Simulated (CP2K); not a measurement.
**PM6 run of C3H12BP (SMILES [BH3-][P+](C)(C)C)**

Aim: the vertical singlet–triplet gap of C3H12BP at PM6, from 2 runs. 

Program for the calculation: CP2K 2026.2.

3 further runs of the same task are left out: 1 that didn't finish, 2 set aside as unsound or not needed.

### Step 1. The structure to begin with

The species is C3H12BP (17 atoms), meant as a singlet with charge 0. As SMILES, `[BH3-][P+](C)(C)C`. The shape is that of a GFN2-xTB optimisation.

Bond lengths: B1–P2 1.922 Å, P2–C3 1.836 Å, P2–C4 1.836 Å, P2–C5 1.836 Å, B1–H6 1.192 Å, B1–H7 1.193 Å, B1–H8 1.193 Å, C3–H9 1.089 Å, C3–H10 1.088 Å, C3–H11 1.088 Å, C4–H12 1.088 Å, C4–H13 1.088 Å, C4–H14 1.088 Å, C5–H15 1.088 Å, C5–H16 1.088 Å, C5–H17 1.088 Å. Some angles: B1–P2–C3 116.4°, B1–P2–C4 116.1°, B1–P2–C5 116.4°, C3–P2–C4 101.9°, C3–P2–C5 101.8°, C4–P2–C5 101.9°, P2–B1–H6 105.3°, P2–B1–H7 105.1°, P2–B1–H8 105.1°, P2–C3–H9 111.7°.

### Step 2. Energy and forces at PM6

job.inp

```
&global
 project job
 run_type ENERGY_FORCE
 print_level MEDIUM
&end global

&force_eval
 method QS
 &dft
  &qs
   method PM6
   eps_default 1.0E-10
   &se
    &coulomb
     cutoff [angstrom] 50
     rc_range [angstrom] 0
    &end coulomb
    &exchange
     cutoff [angstrom] 50
     rc_range [angstrom] 0
    &end exchange
   &end se
  &end qs
  &poisson
   periodic NONE
   poisson_solver ANALYTIC
  &end poisson
  &scf
   scf_guess ATOMIC
   eps_scf 1.0E-07
   max_scf 80
   &diagonalization
    algorithm STANDARD
   &end diagonalization
   &mixing
    method DIRECT_P_MIXING
    alpha 0.4
   &end mixing
  &end scf
  &print
   &moments
    periodic F
    reference COM
    max_moment 1
   &end moments
   &mo ON
    energies T
    occupation_numbers T
    ndigits 6
    &each
     qs_scf 0
    &end each
    add_last NUMERIC
   &end mo
   &hirshfeld OFF
   &end hirshfeld
  &end print
 &end dft
 &subsys
  &cell
   abc 20.4 20.4 20.8
   periodic NONE
  &end cell
  &coord
   UNIT bohr
   B     -0.8149255     2.0018814    -3.2508770
   P     -0.0561627     0.1423342    -0.2253687
   C      3.2026511     0.3669281     0.9456001
   C     -0.5231140    -3.2919596    -0.3857687
   C     -1.8876285     0.9810324     2.5997340
   H     -0.3778696     4.1544684    -2.7491358
   H      0.5578283     1.1521849    -4.8241117
   H     -2.9953860     1.6008248    -3.6561665
   H      3.4765480    -0.7494087     2.6520605
   H      3.6266868     2.3410116     1.3341655
   H      4.4779517    -0.2950240    -0.5256273
   H     -0.0591862    -4.2058689     1.3976603
   H      0.6677536    -4.0485492    -1.8820160
   H     -2.4868796    -3.6674104    -0.8664961
   H     -1.5669042     2.9675314     3.0260562
   H     -1.3551415    -0.1696218     4.2193238
   H     -3.8862407     0.7196266     2.1909863
  &end coord
  &topology
   &center_coordinates
   &end center_coordinates
  &end topology
 &end subsys
 &print
  &forces ON
  &end forces
 &end print
&end force_eval
```

On the command line:

```console
$ OMP_NUM_THREADS=1 cp2k.psmp -i job.inp > job.out 2>&1
```

The log of the run:

```text
CP2K| version string:                                       CP2K version 2026.2
[...]
 GLOBAL| Method name                                                        CP2K
[...]
 GLOBAL| Run type                                                   ENERGY_FORCE
[...]
                             - Atoms:                                         17
[...]
                             - Spherical basis functions:                     37
[...]
 Number of electrons:                                                         32
[...]
     1 P_Mix/Diag. 0.40E+00    0.0     0.80069087       -17.1068287723 -1.71E+01
[...]
    19 DIIS/Diag.  0.41E-07    0.0     0.00000007       -26.8086702788 -1.21E-13
  *** SCF run converged in    19 steps ***
  Core-core repulsion energy [eV]:                           2474.40948297374280
  Core Hamiltonian energy [eV]:                             -1154.77222885612423
  Two-electron integral energy [eV]:                        -4098.27654351799538
  Electronic energy [eV]:                                   -3203.91050061512215
  Total energy [eV]:                                         -729.50101764137946
  Atomic reference energy [eV]:                               728.27813669667444
  Heat of formation [kcal/mol]:                               -28.20030675239184
[...]
 SE_DIPOLE| Moment [Debye]         -1.34444152       3.29504376      -5.36025573
 SE_DIPOLE| Derivative [a.u.]       0.00000000       0.00000000       0.00000000
 ENERGY| Total FORCE_EVAL ( QS ) energy [hartree]            -26.808670278840538
 FORCES| Atomic forces [hartree/bohr]
 FORCES|   Atom     x               y               z               |f|
 FORCES|      1 -1.55290991E-03  3.82271108E-03 -6.55672927E-03   7.74695733E-03
 FORCES|      2  4.42216147E-03 -1.08297679E-02  1.74743200E-02   2.10283438E-02
 FORCES|      3  7.51494955E-03  4.67695487E-03 -3.35404232E-03   9.46562061E-03
 FORCES|      4 -2.90862072E-03 -5.66583726E-03 -7.08917101E-03   9.52985477E-03
 FORCES|      5 -6.91743028E-03  6.73787422E-03  1.28230526E-03   9.74136015E-03
 FORCES|      6 -1.31649419E-03  4.61118111E-03 -5.73273279E-03   7.47397976E-03
 FORCES|      7 -1.03722075E-03  3.42299578E-03 -6.47123370E-03   7.39388887E-03
 FORCES|      8 -2.33875128E-03  3.56107717E-03 -6.14093444E-03   7.47409552E-03
 FORCES|      9  3.78823657E-03 -1.21044808E-03  3.48189059E-03   5.28578120E-03
 FORCES|     10  7.88324971E-03  6.42959693E-03  3.35581299E-03   1.07119944E-02
 FORCES|     11  1.03053775E-02 -1.36581710E-03 -2.13974981E-03   1.06134250E-02
 FORCES|     12  1.22076513E-04 -4.97360620E-03  2.26612725E-03   5.46689985E-03
 FORCES|     13  2.50450768E-03 -9.09757477E-03 -4.89514356E-03   1.06301861E-02
[...]
```

Run time: 0.28 s. Hardware: 1 thread of Arm Neoverse V1, shared host.

### Step 3. The triplet

gas.inp

```
&FORCE_EVAL
 METHOD QUICKSTEP
 &DFT
  CHARGE 0
  MULTIPLICITY 3
  UNRESTRICTED_KOHN_SHAM T
  &QS
   METHOD PM6
   EPS_DEFAULT 1.0E-10
   &SE
    &COULOMB
     CUTOFF [angstrom] 50
     RC_RANGE [angstrom] 0
    &END COULOMB
    &EXCHANGE
     CUTOFF [angstrom] 50
     RC_RANGE [angstrom] 0
    &END EXCHANGE
   &END SE
  &END QS
  &POISSON
   PERIODIC NONE
   POISSON_SOLVER ANALYTIC
  &END POISSON
  &SCF
   SCF_GUESS ATOMIC
   EPS_SCF 1.0E-07
   MAX_SCF 150
   ADDED_MOS 2
   &DIAGONALIZATION
    ALGORITHM STANDARD
   &END DIAGONALIZATION
   &MIXING
    METHOD DIRECT_P_MIXING
    ALPHA 0.4
   &END MIXING
  &END SCF
  &PRINT
   &MOMENTS
    PERIODIC F
    REFERENCE COM
    MAX_MOMENT 1
   &END MOMENTS
   &MO ON
    ENERGIES T
    OCCUPATION_NUMBERS T
    NDIGITS 6
    &EACH
     QS_SCF 0
    &END EACH
    ADD_LAST NUMERIC
   &END MO
   &HIRSHFELD OFF
   &END HIRSHFELD
  &END PRINT
 &END DFT
 &SUBSYS
  &CELL
   ABC [angstrom] 20.4 20.4 20.8
   PERIODIC NONE
  &END CELL
  &COORD
   UNIT bohr
   B     -0.8149255     2.0018814    -3.2508770
   P     -0.0561627     0.1423342    -0.2253687
   C      3.2026511     0.3669281     0.9456001
   C     -0.5231140    -3.2919596    -0.3857687
   C     -1.8876285     0.9810324     2.5997340
   H     -0.3778696     4.1544684    -2.7491358
   H      0.5578283     1.1521849    -4.8241117
   H     -2.9953860     1.6008248    -3.6561665
   H      3.4765480    -0.7494087     2.6520605
   H      3.6266868     2.3410116     1.3341655
   H      4.4779517    -0.2950240    -0.5256273
   H     -0.0591862    -4.2058689     1.3976603
   H      0.6677536    -4.0485492    -1.8820160
   H     -2.4868796    -3.6674104    -0.8664961
   H     -1.5669042     2.9675314     3.0260562
   H     -1.3551415    -0.1696218     4.2193238
   H     -3.8862407     0.7196266     2.1909863
  &END COORD
  &TOPOLOGY
   &CENTER_COORDINATES
   &END CENTER_COORDINATES
  &END TOPOLOGY
 &END SUBSYS
 &PRINT
  &FORCES ON
  &END FORCES
 &END PRINT
&END FORCE_EVAL

&GLOBAL
 PROJECT gas
 RUN_TYPE ENERGY_FORCE
 PRINT_LEVEL MEDIUM
&END GLOBAL
```

On the command line:

```console
$ OMP_NUM_THREADS=1 cp2k.psmp -i gas.inp > gas.out 2>&1
```

The log of the run:

```text
CP2K| version string:                                       CP2K version 2026.2
[...]
 GLOBAL| Method name                                                        CP2K
[...]
 GLOBAL| Run type                                                   ENERGY_FORCE
[...]
                             - Atoms:                                         17
[...]
                             - Spherical basis functions:                     37
[...]
 Number of electrons:                                                         17
[...]
     1 P_Mix/Diag. 0.40E+00    0.0     0.42680666       -17.1068287723 -1.71E+01
[...]
    67 DIIS/Diag.  0.73E-07    0.0     0.00000010       -26.5782928575 -1.35E-13
  *** SCF run converged in    67 steps ***
  Core-core repulsion energy [eV]:                           2474.40948297374280
  Core Hamiltonian energy [eV]:                             -1150.80769575516160
  Two-electron integral energy [eV]:                        -4093.66783283113864
  Electronic energy [eV]:                                   -3197.64161217073115
  Total energy [eV]:                                         -723.23212919698824
  Atomic reference energy [eV]:                               728.27813669667444
  Heat of formation [kcal/mol]:                               116.36370652610972
[...]
 SE_DIPOLE| Moment [Debye]         -1.11398824       2.21058861      -2.95777229
 SE_DIPOLE| Derivative [a.u.]       0.00000000       0.00000000       0.00000000
 ENERGY| Total FORCE_EVAL ( QS ) energy [hartree]            -26.578292857484875
 FORCES| Atomic forces [hartree/bohr]
 FORCES|   Atom     x               y               z               |f|
 FORCES|      1 -7.31063781E-02  5.79106947E-02  4.79735444E-02   1.04879226E-01
 FORCES|      2  1.82809336E-02 -3.32055004E-02  4.12522341E-02   5.60227151E-02
 FORCES|      3  1.62502587E-02  2.76803545E-03  1.73507781E-03   1.65753861E-02
 FORCES|      4 -2.53669845E-03 -1.56249006E-02 -5.07256396E-03   1.66223724E-02
 FORCES|      5 -1.44842999E-02  1.05527466E-02  1.17709687E-02   2.14408747E-02
 FORCES|      6  1.26837170E-02  8.04258044E-03 -2.23079692E-02   2.68924760E-02
 FORCES|      7  3.76945280E-02 -1.55681526E-02 -6.52230384E-02   7.69239206E-02
 FORCES|      8  4.57025957E-04 -3.94239169E-03 -2.66685489E-02   2.69622482E-02
 FORCES|      9  4.27875192E-03 -9.92193319E-04  3.40880364E-03   5.55986581E-03
 FORCES|     10  6.87103003E-03  5.81139325E-03  3.14604481E-03   9.53314969E-03
 FORCES|     11  9.21901467E-03 -1.34659076E-03 -1.51105749E-03   9.43858214E-03
 FORCES|     12 -2.26785940E-05 -5.37400942E-03  1.97184002E-03   5.72439033E-03
 FORCES|     13  2.23490526E-03 -8.29672666E-03 -3.97901352E-03   9.46905610E-03
[...]
```

It took 0.48 s on 1 thread of Arm Neoverse V1, shared host.

### Step 4. Summary of results

At PM6:

| quantity | value |
| --- | --- |
| singlet: total energy | -26.80867 Eh |
| singlet: dipole moment | 6.43 D |
| singlet: HOMO energy | -10.65 eV |
| singlet: heat of formation at this unrelaxed shape | -28.2 kcal/mol |
| singlet: largest force on an atom | 1.081 eV/Å |
| triplet: total energy | -26.57829 Eh |
| triplet: dipole moment | 3.86 D |
| triplet: HOMO energy (highest over α and β) | -4.42 eV |
| triplet: LUMO energy (lowest over α and β) | -3.16 eV |
| triplet: heat of formation at this unrelaxed shape | 116.4 kcal/mol |
| triplet: largest force on an atom | 5.393 eV/Å |
| vertical energy of the triplet above the singlet | 6.269 eV |

In words: At this shape the triplet lies 6.27 eV (145 kcal/mol) above the singlet. The largest force (singlet) is 1.08 eV/Å: the shape isn't a stationary point for this species at this level.
